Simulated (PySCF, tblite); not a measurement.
**C5H14GeOSi: geometry, infrared bands and NMR shifts**

Aim: predict the infrared bands and NMR shifts of C5H14GeOSi (`[CH3][GeH2][CH2][C@H]([SiH3])C(C)=O`).

Computed with tblite 0.8.0 and PySCF 2.14.0, with density-fitted response routines of our own, on a single molecule in the gas phase. Atoms are numbered from 0 throughout.

### Step 1. Starting geometry

22 atoms, charge 0, multiplicity 1; geometry from: force field or distance geometry start.

Bonds of the start (Å): C0–Ge1 1.95, Ge1–C2 1.94, C2–C3 1.54, C3–Si4 1.88, C3–C5 1.51, C5–C6 1.50, C5–O7 1.22, C0–H8 1.11, C0–H9 1.10, C0–H10 1.11, Ge1–H11 1.54, Ge1–H12 1.57, C2–H13 1.12, C2–H14 1.09, C3–H15 1.13, Si4–H16 1.48, Si4–H17 1.47, Si4–H18 1.47, C6–H19 1.10, C6–H20 1.11, C6–H21 1.11.

### Step 2. Geometry optimisation with GFN2-xTB

The job: settings as JSON, then the geometry in Å.

```
{"job": {"kind": "relax", "xc": "GFN2-xTB", "basis": "xTB"}, "charge": 0, "multiplicity": 1}
C      3.526900     0.537700    -0.249600
Ge     1.706900     0.534400     0.458300
C      0.576200    -0.553300    -0.686400
C     -0.862200    -0.635700    -0.143900
Si    -1.870000    -1.878500    -1.126200
C     -1.559300     0.700600    -0.150200
C     -2.070500     1.323500     1.113900
O     -1.686800     1.311500    -1.196400
H      4.177100     1.148600     0.407600
H      3.899800    -0.499900    -0.287500
H      3.504200     0.972100    -1.271500
H      1.168800     1.978500     0.528500
H      1.717400    -0.077500     1.903100
H      0.571000    -0.110800    -1.713100
H      1.013600    -1.555400    -0.744600
H     -0.814200    -1.042900     0.912000
H     -1.944800    -1.428300    -2.529700
H     -1.225700    -3.202500    -1.074600
H     -3.224900    -1.964900    -0.565200
H     -3.161300     1.480700     1.038000
H     -1.877800     0.679500     2.001800
H     -1.574700     2.301900     1.282200
```

Command:

```sh
> OMP_NUM_THREADS=1 python probes_run.py task.json out
```

One launch serves the whole session: the jobs run in the order shown.

What it wrote:

```text
step      E/eV     max force
  0    -694.74987    1.517
  1    -694.86726    0.799
  2    -694.89971    0.875
  3    -694.92316    0.338
  4    -694.94095    0.310
  5    -694.94935    0.232
  6    -694.95689    0.265
  7    -694.96361    0.253
  8    -694.96972    0.179
  9    -694.97440    0.167
 10    -694.97718    0.113
 11    -694.97855    0.069
 12    -694.97952    0.068
 13    -694.98047    0.070
 14    -694.98132    0.077
 15    -694.98192    0.055
 16    -694.98238    0.047
 17    -694.98289    0.065
 18    -694.98358    0.087
 19    -694.98434    0.108
 20    -694.98504    0.090
 21    -694.98567    0.070
 22    -694.98636    0.095
 23    -694.98717    0.095
 24    -694.98812    0.104
 25    -694.98924    0.096
 26    -694.99063    0.097
 27    -694.99230    0.113
 28    -694.99405    0.119
 29    -694.99566    0.125
 30    -694.99726    0.094
 31    -694.99928    0.141
 32    -695.00226    0.179
 33    -695.00643    0.238
 34    -695.01119    0.278
 35    -695.01564    0.208
 36    -695.01919    0.126
 37    -695.02142    0.145
 38    -695.02105    0.539
 39    -695.02545    0.165
 40    -695.02787    0.092
 41    -695.03224    0.202
 42    -695.03510    0.173
 43    -695.03829    0.114
 44    -695.04100    0.108
 45    -695.04420    0.156
 46    -695.04610    0.149
 47    -695.04866    0.113
 48    -695.05008    0.083
 49    -695.05226    0.143
 50    -695.05394    0.202
 51    -695.05670    0.219
 52    -695.05867    0.112
 53    -695.06003    0.067
 54    -695.06096    0.089
 55    -695.06244    0.142
 56    -695.06437    0.186
 57    -695.06621    0.096
 58    -695.06764    0.101
 59    -695.06890    0.102
 60    -695.07047    0.170
 61    -695.07189    0.162
 62    -695.07399    0.132
 63    -695.07601    0.111
 64    -695.07817    0.136
 65    -695.08034    0.168
 66    -695.08269    0.130
 67    -695.08504    0.152
 68    -695.08674    0.276
 69    -695.08843    0.138
 70    -695.08976    0.084
 71    -695.09153    0.119
 72    -695.09243    0.103
 73    -695.09445    0.142
 74    -695.09660    0.165
 75    -695.09902    0.157
 76    -695.10106    0.156
 77    -695.10296    0.105
 78    -695.10469    0.137
 79    -695.10666    0.133
 80    -695.10844    0.134
 81    -695.10977    0.081
 82    -695.11066    0.089
 83    -695.11221    0.070
 84    -695.11330    0.079
 85    -695.11430    0.079
 86    -695.11519    0.125
 87    -695.11611    0.112
 88    -695.11682    0.055
 89    -695.11725    0.044
 90    -695.11757    0.062
 91    -695.11795    0.084
 92    -695.11839    0.088
 93    -695.11873    0.032
 94    -695.11889    0.026
 95    -695.11898    0.022
 96    -695.11909    0.024
 97    -695.11922    0.022
 98    -695.11932    0.020
 99    -695.11939    0.017
100    -695.11943    0.022
101    -695.11950    0.027
102    -695.11960    0.031
103    -695.11972    0.034
104    -695.11984    0.029
105    -695.11994    0.021
106    -695.12005    0.030
107    -695.12019    0.034
108    -695.12036    0.030
109    -695.12050    0.026
110    -695.12060    0.022
111    -695.12071    0.029
112    -695.12087    0.038
113    -695.12109    0.041
114    -695.12136    0.038
115    -695.12164    0.043
116    -695.12201    0.048
117    -695.12256    0.062
118    -695.12333    0.065
119    -695.12406    0.059
120    -695.12455    0.053
121    -695.12492    0.059
122    -695.12545    0.071
123    -695.12630    0.091
124    -695.12743    0.098
125    -695.12826    0.110
126    -695.12947    0.061
127    -695.13030    0.060
128    -695.13167    0.074
129    -695.13338    0.085
130    -695.13537    0.111
131    -695.13656    0.158
132    -695.13868    0.108
133    -695.14039    0.093
134    -695.14297    0.117
135    -695.14597    0.082
136    -695.14780    0.116
137    -695.15032    0.138
138    -695.15234    0.112
139    -695.15469    0.095
140    -695.15728    0.133
141    -695.16100    0.172
142    -695.16407    0.134
143    -695.16723    0.110
144    -695.16820    0.131
145    -695.16987    0.111
146    -695.17107    0.070
147    -695.17253    0.062
148    -695.17350    0.073
149    -695.17464    0.066
150    -695.17547    0.051
151    -695.17603    0.048
152    -695.17643    0.038
153    -695.17681    0.040
154    -695.17714    0.032
155    -695.17742    0.033
156    -695.17769    0.036
157    -695.17801    0.036
158    -695.17832    0.031
159    -695.17856    0.029
160    -695.17873    0.030
161    -695.17891    0.028
162    -695.17914    0.032
163    -695.17945    0.046
164    -695.17986    0.056
165    -695.18040    0.048
166    -695.18109    0.062
167    -695.18184    0.064
168    -695.18249    0.055
169    -695.18298    0.052
170    -695.18342    0.058
171    -695.18394    0.069
172    -695.18454    0.078
173    -695.18514    0.068
174    -695.18560    0.065
175    -695.18587    0.049
176    -695.18609    0.045
177    -695.18631    0.038
178    -695.18660    0.042
179    -695.18686    0.044
180    -695.18711    0.038
181    -695.18729    0.028
182    -695.18739    0.020
183    -695.18746    0.018
184    -695.18752    0.021
185    -695.18760    0.023
186    -695.18771    0.024
187    -695.18784    0.024
188    -695.18796    0.022
189    -695.18807    0.017
190    -695.18816    0.018
191    -695.18824    0.022
192    -695.18835    0.021
193    -695.18846    0.020
194    -695.18854    0.016
195    -695.18861    0.015
196    -695.18867    0.017
197    -695.18873    0.014
198    -695.18879    0.013
199    -695.18886    0.016
200    -695.18892    0.018
201    -695.18900    0.022
202    -695.18910    0.020
203    -695.18925    0.028
204    -695.18945    0.033
205    -695.18970    0.052
206    -695.18986    0.096
207    -695.19032    0.063
208    -695.19078    0.048
209    -695.19155    0.039
210    -695.19195    0.055
211    -695.19228    0.038
212    -695.19246    0.077
213    -695.19266    0.036
214    -695.19285    0.031
215    -695.19317    0.028
216    -695.19331    0.034
217    -695.19349    0.032
218    -695.19368    0.038
219    -695.19388    0.031
220    -695.19405    0.028
221    -695.19417    0.041
222    -695.19431    0.026
223    -695.19449    0.027
224    -695.19465    0.026
225    -695.19487    0.031
226    -695.19507    0.031
227    -695.19524    0.029
228    -695.19535    0.028
229    -695.19543    0.029
230    -695.19549    0.015
231    -695.19553    0.016
232    -695.19556    0.010
233    -695.19557    0.006
```

Relaxation path: (not every step is listed)

```csv
step,energy from step 0 (eV),largest force (eV/Å)
0,0.0000,1.5167
1,-0.1174,0.7986
2,-0.1498,0.8750
3,-0.1733,0.3378
4,-0.1911,0.3097
5,-0.1995,0.2320
6,-0.2070,0.2649
7,-0.2137,0.2532
8,-0.2199,0.1792
30,-0.2474,0.0939
52,-0.3088,0.1124
74,-0.3467,0.1648
96,-0.3692,0.0244
118,-0.3735,0.0645
140,-0.4074,0.1329
162,-0.4293,0.0320
184,-0.4376,0.0214
206,-0.4400,0.0958
228,-0.4455,0.0283
229,-0.4456,0.0290
230,-0.4456,0.0149
231,-0.4457,0.0158
232,-0.4457,0.0102
233,-0.4457,0.0064
```

Close pairs (by a distance rule), those that changed most:

```csv
bond,before (Å),after (Å),change (Å)
Ge1–H12,1.569,1.508,-0.061
Ge1–C2,1.942,1.996,+0.054
Ge1–H11,1.543,1.496,-0.046
C3–Si4,1.878,1.917,+0.039
C3–H15,1.133,1.094,-0.039
C0–Ge1,1.953,1.982,+0.029
C6–H20,1.114,1.086,-0.028
C2–H13,1.118,1.091,-0.027
```

The end geometry stands in the next job.

### Step 3. Vibrational analysis with GFN2-xTB

The job: settings as JSON, then the geometry in Å.

```
{"job": {"kind": "ir", "xc": "GFN2-xTB", "basis": "xTB"}, "charge": 0, "multiplicity": 1}
C      3.666137     0.212610    -0.138813
Ge     1.833504     0.961365    -0.051019
C      0.600786    -0.423710    -0.789503
C     -0.707432    -0.553317    -0.018561
Si    -1.958771    -1.591104    -1.033607
C     -1.270513     0.788453     0.304779
C     -2.523552     0.815739     1.142244
O     -0.754582     1.807722    -0.098965
H      4.397195     0.905367     0.267034
H      3.738169    -0.714219     0.424273
H      3.948448    -0.001180    -1.166420
H      1.822759     2.266293    -0.783414
H      1.523222     1.223627     1.401715
H      0.392494    -0.155164    -1.826584
H      1.110885    -1.387677    -0.807106
H     -0.530768    -1.066275     0.931646
H     -2.402299    -0.803357    -2.182257
H     -1.266363    -2.801322    -1.475193
H     -3.102554    -1.953675    -0.193062
H     -3.385612     0.731212     0.481510
H     -2.549776    -0.007158     1.850195
H     -2.591790     1.765156     1.667662
```

What it wrote:

```text
mode    cm-1     km/mol
  1      58.6      1.78
  2      66.3      2.11
  3      82.4      2.18
  4     101.1      0.52
  5     114.9      1.68
  6     130.4      4.36
  7     145.5      0.41
  8     148.3     12.36
  9     184.7      0.50
 10     219.5      0.16
 11     266.3      1.73
 12     387.4     32.53
 13     426.7     11.67
 14     505.7     22.14
 15     519.0     18.75
 16     549.7     55.09
 17     570.6     39.65
 18     593.4     33.82
 19     615.0     93.46
 20     637.4     60.93
 21     667.9     61.11
 22     716.9     56.62
 23     773.0    311.37
 24     776.3    152.78
 25     789.3    458.02
 26     789.8    119.41
 27     798.4     20.39
 28     824.8     70.05
 29     837.8    120.67
 30     915.8     30.93
 31     960.0     42.51
 32     993.4     14.77
 33    1056.2     46.67
 34    1090.0     66.91
 35    1133.9     17.81
 36    1178.6     80.74
 37    1232.6     92.92
 38    1298.9     29.41
 39    1341.2      2.34
 40    1370.8     33.33
 41    1450.8     10.12
 42    1462.4      5.59
 43    1463.2      5.07
 44    1477.4      0.00
 45    1480.7      0.04
 46    1718.5    342.09
 47    1932.7    333.66
 48    2038.1    425.29
 49    2256.4    319.86
 50    2279.7    255.03
 51    2288.5    261.70
 52    2920.8     23.69
 53    2956.0     47.78
 54    2972.4     30.25
 55    3010.3      6.25
 56    3014.8     49.30
 57    3017.6     32.95
 58    3029.5     24.65
 59    3046.3      5.17
 60    3053.0     18.31
```

The strongest bands and the atoms that carry them (share of the mass-weighted mode):

```csv
cm⁻¹,km/mol,atoms
773,311.4,"H18 36 %, H16 26 %, H17 25 %"
789,458.0,"H18 19 %, H8 16 %, H17 15 %, H11 12 %"
1718,342.1,"C5 62 %, O7 37 %"
1933,333.7,"H12 88 %, H11 11 %"
2038,425.3,"H11 88 %, H12 11 %"
2256,319.9,H18 96 %
2280,255.0,H17 97 %
2288,261.7,H16 97 %
```

### Step 4. Shielding tensors: PBE0/pcSseg-1

Same as in step 3 but for these lines:

```diff
@@ -1,2 +1,2 @@
-{"job": {"kind": "ir", "xc": "GFN2-xTB", "basis": "xTB"}, "charge": 0, "multiplicity": 1}
+{"job": {"kind": "nmr", "xc": "PBE0", "basis": "pcSseg-1"}, "charge": 0, "multiplicity": 1}
 C      3.666137     0.212610    -0.138813
```

Level: GIAO PBE0/pcSseg-1 NMR shielding, non-relativistic, gas phase.

What it wrote:

```text
coarse grid: 79520 points
cycle   1  E = -2639.5158885911  dE =  1.488e-02  |g| = 1.174e+00  |ddm| = 4.181e+00
cycle   2  E = -2639.1242276973  dE =  3.917e-01  |g| = 1.809e+00  |ddm| = 2.689e+00
cycle   3  E = -2639.6660825759  dE = -5.419e-01  |g| = 4.321e-01  |ddm| = 2.265e+00
cycle   4  E = -2639.6989778104  dE = -3.290e-02  |g| = 8.070e-02  |ddm| = 3.756e-01
cycle   5  E = -2639.6999438558  dE = -9.660e-04  |g| = 1.661e-02  |ddm| = 7.826e-02
cycle   6  E = -2639.7000035852  dE = -5.973e-05  |g| = 6.336e-03  |ddm| = 2.175e-02
cycle   7  E = -2639.7000129806  dE = -9.395e-06  |g| = 1.321e-03  |ddm| = 7.232e-03
final grid: 167424 points
cycle   8  E = -2639.7001160239  dE =  4.772e-07  |g| = 2.256e-03  |ddm| = 5.143e-03
cycle   9  E = -2639.7001135212  dE =  2.503e-06  |g| = 4.317e-03  |ddm| = 5.572e-03
cycle  10  E = -2639.7001170207  dE = -3.499e-06  |g| = 3.988e-04  |ddm| = 3.720e-03
cycle  11  E = -2639.7001170563  dE = -3.565e-08  |g| = 4.142e-05  |ddm| = 3.743e-04
cycle  12  E = -2639.7001170567  dE = -3.752e-10  |g| = 9.642e-06  |ddm| = 5.771e-05
converged SCF energy = -2639.7001170567

GIAO shielding tensors (ppm)
atom      isotropic    diamagn.    paramagn.     s11        s22        s33       span
  0 C      189.977     249.886     -59.909    182.155    190.476    197.300     15.145
  1 Ge    1453.269    2755.845   -1302.576   1376.586   1432.694   1550.528    173.942
  2 C      171.757     253.520     -81.762    154.789    171.623    188.860     34.071
  3 C      144.976     258.798    -113.822    117.443    139.037    178.448     61.005
  4 Si     413.329     881.320    -467.991    380.660    394.883    464.445     83.785
  5 C      -28.952     252.214    -281.167   -113.838    -74.653    101.634    215.472
  6 C      155.506     253.715     -98.209    138.741    139.181    188.596     49.855
  7 O     -315.580     406.676    -722.255   -884.532   -402.006    339.799   1224.331
  8 H       31.688      28.052       3.636     26.200     28.123     40.741     14.541
  9 H       31.745      31.044       0.700     26.473     29.648     39.112     12.639
 10 H       31.641      29.567       2.074     26.727     29.090     39.105     12.378
 11 H       26.962      30.951      -3.989     19.420     22.955     38.510     19.089
 12 H       28.221      31.701      -3.479     20.913     25.698     38.053     17.140
 13 H       30.835      34.171      -3.336     25.004     30.980     36.522     11.519
 14 H       31.136      34.749      -3.614     24.710     31.875     36.822     12.113
 15 H       29.326      35.509      -6.183     25.254     29.706     33.019      7.765
 16 H       28.102      30.174      -2.072     24.903     26.453     32.948      8.045
 17 H       27.798      29.814      -2.016     24.039     26.573     32.782      8.744
 18 H       27.343      29.770      -2.427     23.573     25.912     32.545      8.972
 19 H       29.590      29.123       0.467     25.932     29.075     33.763      7.831
 20 H       29.549      31.451      -1.902     26.130     29.884     32.633      6.503
 21 H       29.574      29.285       0.290     25.762     27.861     35.101      9.339
```

Run time: 1.9 min. Hardware: 1 thread of Arm Neoverse N1, shared host; peak memory 1.1 GiB.

The references, computed at this level on geometries of the same kind, shield at (ppm): ¹H TMS 31.72, ¹³C TMS 186.9, ²⁹Si TMS 349.2, ¹⁷O H2O 336.1, ⁷³Ge GeMe4 1331. Their shielding less the atom's gives the shift. The references are single molecules in the gas phase, so shifts against H2O, NH3, PH3, H3PO4 or CFCl3 are not on the usual liquid scales and can be off by tens of ppm. Atoms listed in one row are averaged.

```csv
atoms,environment,σ (ppm),δ (ppm)
C5,ketone carbonyl carbon,-29.0,215.9
C3,"sp3 CH bonded to Si, α to a carbonyl",145.0,41.9
C6,methyl carbon α to a carbonyl,155.5,31.4
C2,sp3 CH2 bonded to Ge,171.8,15.2
C0,methyl carbon bonded to Ge,190.0,-3.1
H11,hydrogen on a germanium bonded to 2 C,26.96,4.76
"H16, H17, H18",hydrogen on a silicon bonded to C,27.75,3.97
H12,hydrogen on a germanium bonded to 2 C,28.22,3.50
H15,"hydrogen on an sp3 CH bonded to Si, α to a carbonyl",29.33,2.39
"H19, H20, H21",hydrogen on a methyl carbon α to a carbonyl,29.57,2.15
H13,hydrogen on an sp3 CH2 bonded to Ge,30.84,0.88
H14,hydrogen on an sp3 CH2 bonded to Ge,31.14,0.58
"H8, H9, H10",hydrogen on a methyl carbon bonded to Ge,31.69,0.03
Ge1,"germanium bonded to 2 C, 2 H",1453,-122
Si4,"silicon bonded to C, 3 H",413.3,-64.2
O7,ketone oxygen,-315.6,651.7
```

Charges from the same density, by scheme (e):

```csv
atoms,Mulliken,IAO,Hirshfeld,ESP fit
C0,-0.55,-0.69,-0.22,-0.74
Ge1,0.42,0.65,0.32,0.63
C2,-0.44,-0.50,-0.15,-0.37
C3,-0.57,-0.41,-0.12,-0.14
Si4,0.51,0.60,0.32,0.33
C5,0.20,0.39,0.17,0.65
C6,-0.24,-0.47,-0.12,-0.59
O7,-0.38,-0.41,-0.20,-0.51
```

Mayer bond orders: C0–Ge1 0.98, Ge1–C2 0.89, C2–C3 1.01, C3–Si4 0.83, C3–C5 0.95, C5–C6 1.02, C5–O7 1.95.

### Step 5. Outcome

| quantity | value |
| --- | --- |
| strongest single infrared mode (GFN2-xTB) | 789 cm⁻¹, 458 km/mol |
| zero-point energy (GFN2-xTB) | 104.0 kcal/mol |
| ¹³C shifts against TMS (PBE0/pcSseg-1) | 215.9, 41.9, 31.4, 15.2, -3.1 ppm |
| ¹H shifts against TMS (PBE0/pcSseg-1, means over atoms taken as alike) | 4.76, 3.97, 3.50, 2.39, 2.15, 0.88, 0.58, 0.03 ppm |
| ⁷³Ge shifts against GeMe4 (PBE0/pcSseg-1) | -122 ppm |
| ²⁹Si shifts against TMS (PBE0/pcSseg-1) | -64.2 ppm |
| ¹⁷O shifts against H2O (PBE0/pcSseg-1) | 651.7 ppm |

**Reading.** Over 233 steps the energy fell by 0.446 eV; of the close pairs, Ge1–H12 changed most, 1.569 to 1.508 Å. No mode is imaginary among the 60: a minimum at this level. GFN2-xTB is a fitted tight-binding method: band positions and strengths are rough. Its intensities can rank the bands wrongly. At PBE0/pcSseg-1: The largest span, 1224 ppm, is at O7, where the paramagnetic term is -722 ppm. Spin-orbit coupling is left out, which matters for shieldings and couplings at and beside the heavy atoms.
